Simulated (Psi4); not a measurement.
**CH7BSi2 (SMILES CB1[SiH2][SiH2]1): B3LYP/6-31G(d) (spherical functions)**

What is the energy change on altering one bond length of CH7BSi2 at B3LYP/6-31G* (spherical functions)? 

Program for the calculation: Psi4 1.11.

## (1) The structure to begin with

CH7BSi2: 11 atoms, total charge 0, spin state singlet. SMILES: `CB1[SiH2][SiH2]1`. Geometry: relaxed at PBE0-D4/def2-TZVP.

Bond lengths: C1–B2 1.566 Å, B2–Si3 1.907 Å, B2–Si4 1.907 Å, C1–H5 1.092 Å, C1–H6 1.099 Å, C1–H7 1.092 Å, Si3–H8 1.482 Å, Si3–H9 1.489 Å, Si4–H10 1.489 Å, Si4–H11 1.482 Å. Some angles: C1–B2–Si3 130.2°, C1–B2–Si4 130.2°, Si3–B2–Si4 83.2°, B2–C1–H5 114.1°, B2–C1–H6 106.3°, B2–C1–H7 114.1°, B2–Si3–H8 124.3°, B2–Si3–H9 125.0°, B2–Si4–H10 124.9°, B2–Si4–H11 124.3°. A long bond or contact: Si3–Si4 2.531 Å.

## (2) Energy and forces at B3LYP/6-31G(d) (spherical functions)

job.json reads:

```json
{
 "schema_name": "qcschema_input",
 "schema_version": 1,
 "molecule": {
  "schema_name": "qcschema_molecule",
  "schema_version": 2,
  "symbols": ["C", "B", "Si", "Si", "H", "H", "H", "H", "H", "H", "H"],
  "geometry": [-0.49869872, 3.3892238, 0.18802775, -0.85151059, 0.45920345, -0.03136945, 0.03552685, -2.17053943, 2.26653751, 0.3974094, -1.85741181, -2.49217081, 0.31293865, 4.00962089, 1.98194476, -2.40240882, 4.2123885, 0.096565, 0.56880756, 4.22920707, -1.36627199, -0.90555676, -4.802361, 2.09192682, 1.65710084, -1.84323886, 4.54271263, 2.34137067, -1.25251048, -4.43443132, -0.53139099, -4.48091859, -2.80473151],
  "molecular_charge": 0,
  "molecular_multiplicity": 1,
  "fix_symmetry": "c1",
  "fix_com": true,
  "fix_orientation": true
 },
 "driver": "gradient",
 "model": {
  "method": "b3lyp",
  "basis": "6-31G*"
 },
 "keywords": {
  "reference": "rks",
  "puream": true,
  "e_convergence": 1e-09,
  "d_convergence": 1e-08,
  "scf_type": "pk",
  "dft_radial_points": 99,
  "dft_spherical_points": 590
 }
}
```

Launch:

```console
$ psi4 --qcschema job.json -n 1 --memory 2200MB
```

stdout, cut to the lines that bear on the results:

```text
[...]
  Running in c1 symmetry.
[...]
  Nuclear repulsion =  181.476428613285634
[...]
  Multiplicity = 1
[...]
  Nalpha       = 23
  Nbeta        = 23
[...]
    Number of basis functions: 78
[...]
   @RKS iter   1:  -645.75918861635853   -2.05428e-01   9.08575e-03 DIIS/ADIIS
[...]
   @RKS iter  12:  -646.08282305725265   -4.54747e-13   8.89079e-09 DIIS
[...]
    Orbital Energies [Eh]
    ---------------------
    Doubly Occupied:
       1A    -66.109467     2A    -66.109448     3A    -10.158682
       4A     -6.744151     5A     -5.275433     6A     -5.275417
       7A     -3.635287     8A     -3.635170     9A     -3.632366
      10A     -3.632327    11A     -3.630699    12A     -3.630634
      13A     -0.699371    14A     -0.588482    15A     -0.497047
      16A     -0.432533    17A     -0.403730    18A     -0.401273
      19A     -0.379149    20A     -0.340816    21A     -0.336989
      22A     -0.254323    23A     -0.226799
[...]
  @RKS Final Energy:  -646.08282305725265
   => Energetics <=
    Nuclear Repulsion Energy =            181.4764286132856341
    One-Electron Energy =               -1251.9854422768489712
    Two-Electron Energy =                 467.9479462636911649
    DFT Exchange-Correlation Energy =     -43.5217556573805169
    Empirical Dispersion Energy =           0.0000000000000000
    VV10 Nonlocal Energy =                  0.0000000000000000
    Total Energy =                       -646.0828230572526536
[...]
 Multipole Moments:
 ------------------------------------------------------------------------------------
     Multipole            Electronic (a.u.)      Nuclear  (a.u.)        Total (a.u.)
 ------------------------------------------------------------------------------------
 L = 1.  Multiply by 2.5417464519 to convert [e a0] to [Debye]
 Dipole X            :          0.1428510           -0.1477766           -0.0049256
 Dipole Y            :         33.8174155          -33.6877698            0.1296457
 Dipole Z            :          2.0875574           -2.0798326            0.0077248
 Magnitude           :                                                    0.1299690
[...]
  -Total Gradient:
     Atom            X                  Y                   Z
    ------   -----------------  -----------------  -----------------
       1        0.000774240124    -0.001524352576    -0.000086237368
       2        0.001048212569     0.001934989892     0.000172331110
       3        0.000405371747     0.001655530516    -0.005327450468
       4       -0.000466026963     0.000987322421     0.005485804258
       5       -0.001121247440    -0.001189740561    -0.001853850279
       6        0.001860304519    -0.001420880540     0.000051329820
       7       -0.001408092618    -0.001449125363     0.001541014592
       8        0.000068326273     0.000370179375    -0.000983232892
       9       -0.000506341997     0.000239814773    -0.000495211930
      10       -0.000571550168     0.000180333311     0.000464479532
      11       -0.000077578649     0.000213923466     0.001031311109
[...]
```

It took 21 s on 1 thread of Intel Xeon 6975P-C (Granite Rapids), shared host; peak memory 1.4 GiB.

## (3) The distorted shape, same level

input.dat reads:

```
memory 2.2 GB

molecule m {
  C     -0.950368     1.654942    -0.864084
  B     -1.137068     0.104442    -0.980184
  Si    -0.667668    -1.287158     0.235816
  Si    -0.476168    -1.121458    -2.282384
  H     -0.520868     1.983242     0.085216
  H     -1.957768     2.090542    -0.912484
  H     -0.385468     2.099442    -1.686584
  H     -1.165668    -2.679858     0.143416
  H      0.876900    -0.975400     2.403900
  H      0.552532    -0.801358    -3.310184
  H     -0.967668    -2.509758    -2.447784
  units angstrom
  symmetry c1
  no_reorient
  no_com
}

set {
  basis 6-31G*
  puream true
  e_convergence 1e-09
  d_convergence 1e-08
  scf_type pk
  dft_radial_points 99
  dft_spherical_points 590
}

result, w = gradient('b3lyp', return_wfn=True)
oeprop(w, 'DIPOLE', 'WIBERG_LOWDIN_INDICES', 'MULLIKEN_CHARGES')
print_variables()
```

Launch:

```console
$ psi4 -i input.dat -o output.dat -n 1
```

output.dat, cut to the lines that bear on the results:

```text
[...]
  Running in c1 symmetry.
[...]
  Nuclear repulsion =  178.284466044443974
[...]
  Multiplicity = 1
[...]
  Nalpha       = 23
  Nbeta        = 23
[...]
    Number of basis functions: 78
[...]
   @RKS iter   1:  -645.53804033346444   -1.43415e-01   9.84248e-03 DIIS/ADIIS
[...]
   @RKS iter  14:  -645.97159513304416   -5.11591e-12   6.47074e-09 DIIS
[...]
    Orbital Energies [Eh]
    ---------------------
    Doubly Occupied:
       1A    -66.149786     2A    -66.127054     3A    -10.167038
       4A     -6.763327     5A     -5.308361     6A     -5.292999
       7A     -3.668011     8A     -3.666387     9A     -3.663251
      10A     -3.652789    11A     -3.649758    12A     -3.648465
      13A     -0.708461    14A     -0.600607    15A     -0.495951
      16A     -0.441184    17A     -0.412028    18A     -0.409281
      19A     -0.372986    20A     -0.349744    21A     -0.296041
      22A     -0.245345    23A     -0.234503
[...]
  @RKS Final Energy:  -645.97159513304416
   => Energetics <=
    Nuclear Repulsion Energy =            178.2844660444439739
    One-Electron Energy =               -1244.8718529030129503
    Two-Electron Energy =                 464.0209920460359854
    DFT Exchange-Correlation Energy =     -43.4052003205110992
    Empirical Dispersion Energy =           0.0000000000000000
    VV10 Nonlocal Energy =                  0.0000000000000000
    Total Energy =                       -645.9715951330441612
[...]
  -Total Gradient:
     Atom            X                  Y                   Z
    ------   -----------------  -----------------  -----------------
       1        0.001698781823    -0.000871445503     0.001296041513
       2        0.000061590235    -0.005138488805    -0.007374397362
       3       -0.023428965592    -0.005779407822    -0.033029462840
       4       -0.004104984502     0.006776755170     0.004723087750
       5       -0.001320963667     0.000205271400    -0.001481027438
       6        0.001927944802    -0.001383381637     0.000271526323
       7       -0.001485046429    -0.001429347956     0.001614647858
       8       -0.000351314845     0.003066054173    -0.003314065935
       9        0.025775212087     0.005651785739     0.035175781529
      10        0.001475813080    -0.001178022063     0.000885543417
      11       -0.000246598565     0.000080255686     0.001231724868
[...]
```

It took 23 s on 1 thread of Intel Xeon 6975P-C (Granite Rapids), shared host; peak memory 1.4 GiB.

## (4) Results

Level: B3LYP/6-31G* (spherical functions).

| quantity | value |
| --- | --- |
| first shape: total energy | -646.08282 Eh |
| first shape: dipole moment | 0.33 D |
| first shape: HOMO energy | -6.17 eV |
| first shape: LUMO energy | -1.42 eV |
| first shape: HOMO–LUMO gap | 4.75 eV |
| first shape: largest force on an atom | 0.288 eV/Å |
| distorted shape: total energy | -645.97160 Eh |
| distorted shape: dipole moment | 2.29 D |
| distorted shape: HOMO energy | -6.38 eV |
| distorted shape: LUMO energy | -3.07 eV |
| distorted shape: HOMO–LUMO gap | 3.31 eV |
| distorted shape: largest force on an atom | 2.261 eV/Å |
| energy change with the Si3–H9 bond stretched from 1.489 to 2.680 Å | 3.027 eV |

In words: One bond (distorted shape) is far stretched, which a spin-restricted single reference describes badly; a broken-symmetry solution may lie lower. With the Si3–H9 bond stretched from 1.489 to 2.680 Å the energy rises by 3.03 eV (292 kJ/mol). The first shape isn't relaxed at this level, so the change isn't measured from a minimum. A restricted reference can't describe the breaking bond well at this length. The largest force (first shape) is 0.29 eV/Å: the shape isn't a stationary point for this species at this level.
